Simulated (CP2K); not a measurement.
# SiH3Se (SMILES [SiH3][Se]) at USOS-MP2/Ahlrichs-pVDZ (density fitting, lebedev grid 194, minimax 0, ngrids 4, quadrature points 8)

What is the vertical ionisation energy of SiH3Se at USOS-MP2/Ahlrichs-pVDZ (density fitting, lebedev grid 194, minimax 0, ngrids 4, quadrature points 8)? 

Program for the calculation: CP2K 2026.2.

3 further runs of the same task are left out: 3 that didn't finish.

**1. The molecule**

SiH3Se: 5 atoms, total charge 0, spin state doublet. As SMILES, `[SiH3][Se]`. Geometry: a GFN2-xTB relaxation, a rough one for these elements and not checked as a minimum.

Bond lengths: Si1–Se2 2.265 Å, Si1–H3 1.457 Å, Si1–H4 1.457 Å, Si1–H5 1.458 Å. Angles: Se2–Si1–H3 107.5°, Se2–Si1–H4 107.5°, Se2–Si1–H5 107.2°, H3–Si1–H4 111.6°, H3–Si1–H5 111.4°, H4–Si1–H5 111.5°.

**2. The energy at USOS-MP2/Ahlrichs-pVDZ (density fitting, lebedev grid 194, minimax 0, ngrids 4, quadrature points 8)**

Contents of job.inp:

```
&GLOBAL
  PROJECT_NAME job
  RUN_TYPE ENERGY
  PRINT_LEVEL MEDIUM
&END GLOBAL

&FORCE_EVAL
  METHOD Quickstep
  &DFT
    BASIS_SET_FILE_NAME EMSL_BASIS_SETS
    POTENTIAL_FILE_NAME POTENTIAL
    AUTO_BASIS RI_AUX MEDIUM
    SORT_BASIS EXP
    CHARGE 0
    MULTIPLICITY 2
    UKS T
    &QS
      METHOD GAPW
      EPS_DEFAULT 1.0E-10
    &END QS
    &MGRID
      CUTOFF 220
      REL_CUTOFF 60
      NGRIDS 4
    &END MGRID
    ! isolated system
    &POISSON
      PERIODIC NONE
      POISSON_SOLVER MULTIPOLE
    &END POISSON
    &SCF
      SCF_GUESS ATOMIC
      EPS_SCF 1.0E-06
      MAX_SCF 30
      &OT ON
        MINIMIZER DIIS
        PRECONDITIONER FULL_ALL
      &END OT
      &OUTER_SCF
        EPS_SCF 1.0E-06
        MAX_SCF 5
      &END OUTER_SCF
    &END SCF
    ! exchange and correlation
    &XC
      &XC_FUNCTIONAL NONE
      &END XC_FUNCTIONAL
      ! exact exchange
      &HF
        FRACTION 1
        &SCREENING
          EPS_SCHWARZ 1.0E-09
          SCREEN_ON_INITIAL_P F
        &END SCREENING
        &INTERACTION_POTENTIAL
          POTENTIAL_TYPE COULOMB
        &END INTERACTION_POTENTIAL
        &MEMORY
          MAX_MEMORY 1050
        &END MEMORY
      &END HF
      ! correlation from orbitals
      &WF_CORRELATION
        &RI_SOS_MP2
          QUADRATURE_POINTS 8
        &END RI_SOS_MP2
        SCALE_S 1.3
        MEMORY 900
        &INTEGRALS
          ERI_METHOD OS
        &END INTEGRALS
        &LOW_SCALING
        &END LOW_SCALING
      &END WF_CORRELATION
    &END XC
    &PRINT
      &MOMENTS
        PERIODIC F
        REFERENCE COM
        MAX_MOMENT 1
      &END MOMENTS
      &MO_CUBES
        NLUMO 3
        NHOMO -1
        WRITE_CUBE F
      &END MO_CUBES
      &HIRSHFELD OFF
      &END HIRSHFELD
    &END PRINT
  &END DFT
  &SUBSYS
    ! box in angstrom
    &CELL
      ABC [angstrom] 9.9 9.2 9.3
      PERIODIC NONE
    &END CELL
    &COORD
      Si    -0.170830     0.069620    -0.052400
      Se     1.840910    -0.766730     0.566460
      H     -1.062610    -0.041810     1.094520
      H     -0.646170    -0.723130    -1.179210
      H      0.038700     1.462050    -0.429360
    &END COORD
    &TOPOLOGY
      &CENTER_COORDINATES
      &END CENTER_COORDINATES
    &END TOPOLOGY
    &KIND Si
      BASIS_SET Ahlrichs-pVDZ
      POTENTIAL ALL
      LEBEDEV_GRID 194
      RADIAL_GRID 100
    &END KIND
    &KIND Se
      BASIS_SET Ahlrichs-pVDZ
      POTENTIAL ALL
      LEBEDEV_GRID 194
      RADIAL_GRID 100
    &END KIND
    &KIND H
      BASIS_SET Ahlrichs-pVDZ
      POTENTIAL ALL
      LEBEDEV_GRID 194
      RADIAL_GRID 100
    &END KIND
  &END SUBSYS
&END FORCE_EVAL
```

Run with:

```sh
$ OMP_NUM_THREADS=1 cp2k.psmp job.inp > job.out
```

What it wrote:

```text
CP2K| version string:                                       CP2K version 2026.2
[...]
 GLOBAL| Method name                                                        CP2K
[...]
 GLOBAL| Run type                                                         ENERGY
[...]
 DFT| Spin unrestricted (spin-polarized) Kohn-Sham calculation               UKS
 DFT| Multiplicity                                                             2
[...]
 DFT| Charge                                                                   0
[...]
 QS| Method:                                                                GAPW
[...]
 QS| Density cutoff [a.u.]:                                                110.0
[...]
 QS| Relative density cutoff [a.u.]:                                        30.0
[...]
                             - Atoms:                                          5
[...]
                             - Spherical basis functions:                     65
[...]
 Number of electrons:                                                         26
[...]
     1 OT DIIS     0.15E+00    2.9     0.26552157     -2630.6496705373 -2.63E+03
[...]
    24 OT DIIS     0.15E+00    0.3     0.00000080     -2690.1402233674 -4.87E-09
  *** SCF run converged in    24 steps ***
[...]
  Overlap energy of the core charge distribution:               0.00000020789712
  Self energy of the core charge distribution:               -769.30669047545950
  Core Hamiltonian energy:                                  -2102.87214382850425
  Hartree energy:                                             157.37125285310907
  Exchange-correlation energy:                                  0.00000000000000
  Hartree-Fock Exchange energy:                              -107.01190657179279
[...]
                     Mulliken Population Analysis
 #  Atom  Element  Kind  Atomic population (alpha,beta) Net charge  Spin moment
       1     Si       1         6.642787     6.706012     0.651201    -0.063225
       2     Se       2        17.651911    16.626199    -0.278110     1.025712
       3     H        3         0.563847     0.563021    -0.126868     0.000825
       4     H        3         0.567539     0.556745    -0.124284     0.010794
       5     H        3         0.573917     0.548023    -0.121939     0.025894
 # Total charge and spin       26.000000    25.000000    -0.000000     1.000000
[...]
  Dipole moment [Debye]
    X= -0.1270922E+01 Y=  0.5611137E+00 Z= -0.4255104E+00  Total=      1.4529795
[...]
 WARNING : did not converge in ot_eigensolver
 number of iterations          299  exceeded maximum
 current gradient / target gradient   3.5712219340044181E-005  /    1.0000000000000001E-005
[...]
 HOMO - LUMO gap [eV] :    9.210594
[...]
 ENERGY| Total FORCE_EVAL ( QS ) energy [hartree]          -2690.470047506307765
[...]
```

Wall time 28 s (1 thread of INTEL XEON PLATINUM 8581C at 2.30GHz (Emerald Rapids), shared host); peak memory 0.6 GiB.

**3. The singlet cation at the same level**

Contents of mol.inp:

```
&FORCE_EVAL
  METHOD QUICKSTEP
  &DFT
    BASIS_SET_FILE_NAME EMSL_BASIS_SETS
    POTENTIAL_FILE_NAME POTENTIAL
    AUTO_BASIS RI_AUX MEDIUM
    SORT_BASIS EXP
    CHARGE 1
    ! Quickstep
    &QS
      METHOD GAPW
      EPS_DEFAULT 1.0E-10
    &END QS
    &MGRID
      CUTOFF 220
      REL_CUTOFF 60
      NGRIDS 4
    &END MGRID
    ! cluster boundary conditions
    &POISSON
      PERIODIC NONE
      POISSON_SOLVER MULTIPOLE
    &END POISSON
    ! self-consistent field
    &SCF
      SCF_GUESS ATOMIC
      EPS_SCF 1.0E-06
      MAX_SCF 80
      ADDED_MOS 3
      &DIAGONALIZATION
        ALGORITHM STANDARD
      &END DIAGONALIZATION
      &MIXING
        METHOD DIRECT_P_MIXING
        ALPHA 0.4
      &END MIXING
    &END SCF
    &XC
      &XC_FUNCTIONAL NONE
      &END XC_FUNCTIONAL
      &HF
        FRACTION 1
        &SCREENING
          EPS_SCHWARZ 1.0E-09
        &END SCREENING
        &MEMORY
          MAX_MEMORY 1050
        &END MEMORY
      &END HF
      &WF_CORRELATION
        &RI_SOS_MP2
          QUADRATURE_POINTS 8
        &END RI_SOS_MP2
        SCALE_S 1.3
        MEMORY 900
        &INTEGRALS
          ERI_METHOD OS
        &END INTEGRALS
        &LOW_SCALING
        &END LOW_SCALING
      &END WF_CORRELATION
    &END XC
    &PRINT
      &MOMENTS
        PERIODIC F
        REFERENCE COM
        MAX_MOMENT 1
      &END MOMENTS
      &MO ON
        ENERGIES T
        OCCUPATION_NUMBERS T
        NDIGITS 6
        &EACH
          QS_SCF 0
        &END EACH
        ADD_LAST NUMERIC
      &END MO
      &HIRSHFELD OFF
      &END HIRSHFELD
    &END PRINT
  &END DFT
  ! atoms, cell and kinds
  &SUBSYS
    &CELL
      ABC 9.9 9.2 9.3
      PERIODIC NONE
    &END CELL
    &COORD
      Si    -0.170830     0.069620    -0.052400
      Se     1.840910    -0.766730     0.566460
      H     -1.062610    -0.041810     1.094520
      H     -0.646170    -0.723130    -1.179210
      H      0.038700     1.462050    -0.429360
    &END COORD
    &TOPOLOGY
      &CENTER_COORDINATES
      &END CENTER_COORDINATES
    &END TOPOLOGY
    &KIND Si
      BASIS_SET Ahlrichs-pVDZ
      POTENTIAL ALL
      LEBEDEV_GRID 194
      RADIAL_GRID 100
    &END KIND
    &KIND Se
      BASIS_SET Ahlrichs-pVDZ
      POTENTIAL ALL
      LEBEDEV_GRID 194
      RADIAL_GRID 100
    &END KIND
    &KIND H
      BASIS_SET Ahlrichs-pVDZ
      POTENTIAL ALL
      LEBEDEV_GRID 194
      RADIAL_GRID 100
    &END KIND
  &END SUBSYS
&END FORCE_EVAL

&GLOBAL
  PROJECT_NAME mol
  RUN_TYPE ENERGY
  PRINT_LEVEL MEDIUM
&END GLOBAL
```

Run with:

```sh
$ OMP_NUM_THREADS=1 cp2k.psmp mol.inp > mol.out
```

What it wrote:

```text
CP2K| version string:                                       CP2K version 2026.2
[...]
 GLOBAL| Method name                                                        CP2K
[...]
 GLOBAL| Run type                                                         ENERGY
[...]
 DFT| Spin restricted Kohn-Sham (RKS) calculation                            RKS
 DFT| Multiplicity                                                             1
[...]
 DFT| Charge                                                                   1
[...]
 QS| Method:                                                                GAPW
[...]
 QS| Density cutoff [a.u.]:                                                110.0
[...]
 QS| Relative density cutoff [a.u.]:                                        30.0
[...]
                             - Atoms:                                          5
[...]
                             - Spherical basis functions:                     65
[...]
 Number of electrons:                                                         50
[...]
     1 P_Mix/Diag. 0.40E+00    2.8     0.49094793     -2657.5824185250 -2.66E+03
[...]
    69 DIIS/Diag.  0.23E-07    0.2     0.00000070     -2689.7605378872  9.09E-13
  *** SCF run converged in    69 steps ***
[...]
  Overlap energy of the core charge distribution:               0.00000020789712
  Self energy of the core charge distribution:               -769.30669047545950
  Core Hamiltonian energy:                                  -2103.14325321056094
  Hartree energy:                                             157.72024186533667
  Exchange-correlation energy:                                  0.00000000000000
  Hartree-Fock Exchange energy:                              -106.71567698951274
[...]
                     Mulliken Population Analysis
 #  Atom  Element  Kind  Atomic population                           Net charge
       1     Si       1         13.427183                              0.572817
       2     Se       2         33.541282                              0.458718
       3     H        3          1.003647                             -0.003647
       4     H        3          1.025220                             -0.025220
       5     H        3          1.002669                             -0.002669
 # Total charge                             50.000000                  1.000000
[...]
  Dipole moment [Debye]
    X= -0.1348755E+01 Y=  0.7011479E+00 Z= -0.2935179E+00  Total=      1.5481927
[...]
 ENERGY| Total FORCE_EVAL ( QS ) energy [hartree]          -2690.087862376947214
[...]
```

Run time: 21 s. Hardware: 1 thread of INTEL XEON PLATINUM 8581C at 2.30GHz (Emerald Rapids), shared host; peak memory 0.57 GiB.

**4. What came out**

Level: USOS-MP2/Ahlrichs-pVDZ (density fitting, lebedev grid 194, minimax 0, ngrids 4, quadrature points 8).

| quantity | value |
| --- | --- |
| doublet SiH3Se: total energy | -2690.47005 Eh |
| doublet SiH3Se: dipole moment (of the density that the program reports) | 1.45 D |
| doublet SiH3Se: HOMO energy (Hartree–Fock orbitals) (highest over α and β) | -9.28 eV |
| doublet SiH3Se: LUMO energy (Hartree–Fock orbitals) (lowest over α and β) | -0.06 eV |
| doublet SiH3Se: correlation energy | -329.8 mEh |
| doublet SiH3Se: ⟨S²⟩ of the reference determinant | 0.758 |
| singlet cation: total energy | -2690.08786 Eh |
| singlet cation: HOMO energy (Hartree–Fock orbitals) | -17.22 eV |
| singlet cation: LUMO energy (Hartree–Fock orbitals) | -9.31 eV |
| singlet cation: HOMO–LUMO gap (Hartree–Fock orbitals) | 7.92 eV |
| singlet cation: correlation energy | -327.3 mEh |
| vertical ionisation energy (to the singlet cation) | 10.400 eV |

**Reading.** Removing an electron at fixed nuclei costs 10.40 eV (240 kcal/mol). Only the singlet of the ionised species was computed; a triplet could lie lower.
